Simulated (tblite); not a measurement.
**GFN1-xTB run of C3H5FGe (SMILES C#[C][GeH2][CH2]F)**

What is the vertical singlet–triplet gap of C3H5FGe at GFN1-xTB? Input form: a Python script.

The calculation is run with tblite 0.8.0.

16 further runs of the same task are left out: 16 set aside as unsound or not needed.

## Step 1: The structure to begin with

C3H5FGe: 10 atoms, total charge 0, spin state singlet. As SMILES, `C#[C][GeH2][CH2]F`. Geometry: a GFN2-xTB relaxation, a rough one for these elements and not checked as a minimum. This is one conformer, not always the lowest.

Bond lengths: C1–C2 1.203 Å, C2–Ge3 1.894 Å, Ge3–C4 1.987 Å, C4–F5 1.378 Å, C1–H6 1.053 Å, Ge3–H7 1.497 Å, Ge3–H8 1.501 Å, C4–H9 1.093 Å, C4–H10 1.093 Å. Some angles: C1–C2–Ge3 178.0°, C2–Ge3–C4 109.0°, Ge3–C4–F5 108.5°, C2–C1–H6 179.6°, C2–Ge3–H7 108.6°, C2–Ge3–H8 108.8°, C4–Ge3–H7 110.2°, C4–Ge3–H8 109.8°, Ge3–C4–H9 112.7°, Ge3–C4–H10 112.6°.

## Step 2: Energy and gradient at GFN1-xTB

File start.xyz:

```xyz
10

C     -2.415110    -0.706550     0.865660
C     -1.225200    -0.655250     0.695660
Ge     0.641220    -0.512070     0.407670
C      0.978170     0.862780    -0.986590
F      0.568040     2.086560    -0.503530
H     -3.455990    -0.757340     1.017360
H      1.292770    -0.113350     1.694850
H      1.164070    -1.842260    -0.051330
H      2.038120     0.959760    -1.235270
H      0.413900     0.677710    -1.904480
```

File run.py:

```python
# GFN1-xTB energy and gradient
import json
import numpy as np
from tblite.interface import Calculator
from tblite.interface import symbols_to_numbers

symbols = list(map(str, np.loadtxt("start.xyz", skiprows=2, usecols=0, dtype=str, ndmin=1)))
numbers = np.array(symbols_to_numbers(symbols))
positions = np.loadtxt("start.xyz", skiprows=2, usecols=(1, 2, 3), ndmin=2) / 0.5291772

xtb = Calculator("GFN1-xTB", numbers, positions, charge=0, uhf=0)
xtb.set("accuracy", 0.1)
xtb.add("spin-polarization", 1.0)
result = xtb.singlepoint()

print(f"Energy: {result.get('energy') * 627.5095:.8f} kcal/mol")
eps = np.atleast_2d(result.get("orbital-energies")) * 27.211386
occ = np.atleast_2d(result.get("orbital-occupations"))
filled = occ.sum(axis=0) if eps.shape[0] == 1 else occ[0]
homo = np.nonzero(filled > 0.5)[0].max()
print(f"HOMO {eps[0, homo]:.4f} eV")
if homo + 1 < eps.shape[1]:
    print(f"LUMO {eps[0, homo + 1]:.4f} eV, gap {eps[0, homo + 1] - eps[0, homo]:.4f} eV")
mu = result.get("dipole") * 2.541746
print(f"dipole: {np.linalg.norm(mu):.4f} D, components " + " ".join(f"{c:.4f}" for c in mu))
q = result.get("charges")
g = result.get("gradient")
print("atom     charge      dE/dx        dE/dy        dE/dz   (Eh/bohr)")
for i, s in enumerate(symbols):
    print(f"{s:<2}{i + 1:<3} {q[i]:9.4f} {g[i, 0]:12.7f} {g[i, 1]:12.7f} {g[i, 2]:12.7f}")
print(f"gradient norm {np.linalg.norm(g):.6f} Eh/bohr")
out = {k: np.asarray(result.get(k)).tolist() for k in ("energy", "gradient", "charges", "dipole", "orbital-energies", "orbital-occupations")}
out.update(symbols=symbols, positions=(positions * 0.529177210903).tolist())
json.dump(out, open("results.json", "w"))
```

Command:

```
$ python run.py
```

Standard output:

```text
------------------------------------------------------------
  cycle        total energy    energy error   density error
------------------------------------------------------------
      1     -15.56885613170  -1.5767358E+01   3.7733046E-01
      2     -15.66181497690  -9.2958845E-02   2.2468424E-01
      3     -15.58012623751   8.1688739E-02   1.7007775E-01
      4     -15.74580975264  -1.6568352E-01   4.3977884E-02
      5     -15.75567782822  -9.8680756E-03   1.2272388E-02
      6     -15.75619527532  -5.1744710E-04   4.2827509E-03
      7     -15.75619755785  -2.2825282E-06   1.3682613E-03
      8     -15.75620050773  -2.9498800E-06   4.0858786E-04
      9     -15.75620071859  -2.1086095E-07   2.4585060E-04
     10     -15.75620115867  -4.4007869E-07   5.6982867E-05
     11     -15.75620117951  -2.0839378E-08   2.2278739E-05
     12     -15.75620118349  -3.9841215E-09   1.0818490E-06
------------------------------------------------------------

 total:                                   0.023 sec
Energy: -9887.16592655 kcal/mol
HOMO -12.1831 eV
LUMO -6.7873 eV, gap 5.3957 eV
dipole: 1.8407 D, components 0.2570 -1.4714 -1.0756
atom     charge      dE/dx        dE/dy        dE/dz   (Eh/bohr)
C 1     -0.0106    0.0110937    0.0005621   -0.0017517
C 2     -0.0737   -0.0162014   -0.0006891    0.0019226
Ge3      0.1407   -0.0055756   -0.0015433    0.0028409
C 4      0.1292    0.0030349    0.0006282   -0.0088433
F 5     -0.2646   -0.0005139    0.0013426    0.0010202
H 6      0.0707    0.0069940    0.0003086   -0.0008411
H 7     -0.0297    0.0015270    0.0021938    0.0023781
H 8     -0.0450    0.0012653   -0.0031034   -0.0021154
H 9      0.0416   -0.0020215   -0.0002761    0.0020486
H 10     0.0415    0.0003975    0.0005765    0.0033410
gradient norm 0.024976 Eh/bohr
```

Run time: 0.4 s. Hardware: 1 thread of Intel Xeon at 2.50GHz (Skylake/Cascade Lake), shared host.

## Step 3: The triplet at the same level

Edit run.py of step 2 so:

```diff
@@ -1,2 +1 @@
-# GFN1-xTB energy and gradient
 import json
@@ -6,7 +5,20 @@
 
-symbols = list(map(str, np.loadtxt("start.xyz", skiprows=2, usecols=0, dtype=str, ndmin=1)))
+geometry = """
+C     -2.415110    -0.706550     0.865660
+C     -1.225200    -0.655250     0.695660
+Ge     0.641220    -0.512070     0.407670
+C      0.978170     0.862780    -0.986590
+F      0.568040     2.086560    -0.503530
+H     -3.455990    -0.757340     1.017360
+H      1.292770    -0.113350     1.694850
+H      1.164070    -1.842260    -0.051330
+H      2.038120     0.959760    -1.235270
+H      0.413900     0.677710    -1.904480
+"""
+lines = [l.split() for l in geometry.strip().splitlines()]
+symbols = [l[0] for l in lines]
 numbers = np.array(symbols_to_numbers(symbols))
-positions = np.loadtxt("start.xyz", skiprows=2, usecols=(1, 2, 3), ndmin=2) / 0.5291772
+positions = np.array([l[1:4] for l in lines], float) / 0.529177210903
 
-xtb = Calculator("GFN1-xTB", numbers, positions, charge=0, uhf=0)
+xtb = Calculator("GFN1-xTB", numbers, positions, charge=0, uhf=2)
 xtb.set("accuracy", 0.1)
@@ -15,3 +27,3 @@
 
-print(f"Energy: {result.get('energy') * 627.5095:.8f} kcal/mol")
+print(f"Total energy: {result.get('energy') * 2625.4996:.8f} kJ/mol")
 eps = np.atleast_2d(result.get("orbital-energies")) * 27.211386
@@ -24,3 +36,3 @@
 mu = result.get("dipole") * 2.541746
-print(f"dipole: {np.linalg.norm(mu):.4f} D, components " + " ".join(f"{c:.4f}" for c in mu))
+print(f"Dipole moment: {np.linalg.norm(mu):.4f} D, components " + " ".join(f"{c:.4f}" for c in mu))
 q = result.get("charges")
```

Command:

```
$ python run.py
```

Standard output:

```text
------------------------------------------------------------
  cycle        total energy    energy error   density error
------------------------------------------------------------
      1     -15.18622290340  -1.5384725E+01   4.4250471E-01
      2     -14.54931081210   6.3691209E-01   4.0042947E-01
      3     -15.12309048543  -5.7377967E-01   2.8006691E-01
      4     -15.51470962964  -3.9161914E-01   8.2107021E-02
      5     -15.54089987468  -2.6190245E-02   6.7826783E-02
      6     -15.53083153165   1.0068343E-02   8.4687878E-02
      7     -15.54331970085  -1.2488169E-02   4.4393202E-02
      8     -15.55006595725  -6.7462564E-03   5.1463754E-03
      9     -15.55005799954   7.9577133E-06   4.3926044E-03
     10     -15.55008102746  -2.3027925E-05   1.6879738E-03
     11     -15.55008685839  -5.8309278E-06   1.0985886E-03
     12     -15.55009180295  -4.9445605E-06   8.6565775E-04
     13     -15.55009415072  -2.3477661E-06   3.5322645E-04
     14     -15.55009448630  -3.3558416E-07   1.6858576E-04
     15     -15.55009457470  -8.8402677E-08   4.9583735E-05
     16     -15.55009457963  -4.9240683E-09   3.2565139E-05
     17     -15.55009458278  -3.1512872E-09   8.4581269E-06
     18     -15.55009458300  -2.2109070E-10   1.5803421E-06
------------------------------------------------------------

 total:                                   0.039 sec
Total energy: -40826.76710763 kJ/mol
HOMO -6.6147 eV
LUMO -6.4595 eV, gap 0.1552 eV
Dipole moment: 2.5527 D, components 1.5748 -0.2872 -1.9884
atom     charge      dE/dx        dE/dy        dE/dz   (Eh/bohr)
C 1     -0.0563    0.1845167    0.0091165   -0.0275476
C 2     -0.0740   -0.2024774   -0.0150834    0.0364449
Ge3      0.1125    0.0265510    0.0100875   -0.0102747
C 4      0.1748    0.0035794   -0.0234235    0.0025735
F 5     -0.2346   -0.0054199    0.0131518    0.0048308
H 6      0.0621    0.0063172    0.0011026   -0.0019712
H 7     -0.0302   -0.0070973   -0.0003864    0.0013117
H 8     -0.0474   -0.0068760   -0.0009610    0.0005926
H 9      0.0500   -0.0008580    0.0029787   -0.0036551
H 10     0.0430    0.0017643    0.0034171   -0.0023049
gradient norm 0.281667 Eh/bohr
```

Wall time 0.43 s (1 thread of Intel Xeon at 2.50GHz (Skylake/Cascade Lake), shared host).

## Step 4: What came out

Level: GFN1-xTB.

| quantity | value |
| --- | --- |
| singlet: total energy | -15.75620 Eh |
| singlet: dipole moment | 1.84 D |
| singlet: HOMO energy | -12.18 eV |
| singlet: LUMO energy | -6.79 eV |
| singlet: HOMO–LUMO gap | 5.40 eV |
| singlet: largest force on an atom | 0.840 eV/Å |
| triplet: total energy | -15.55009 Eh |
| triplet: dipole moment | 2.55 D |
| triplet: HOMO energy (as the program lists it) | -6.61 eV |
| triplet: LUMO energy (as the program lists it) | -6.46 eV |
| triplet: largest force on an atom | 10.608 eV/Å |
| vertical energy of the triplet above the singlet | 5.608 eV |

At this shape the triplet lies 5.61 eV (541 kJ/mol) above the singlet. The largest force (singlet) is 0.84 eV/Å: the shape isn't a stationary point for this species at this level. Mulliken charges (triplet) run from -0.23 on F5 to +0.17 on C4.
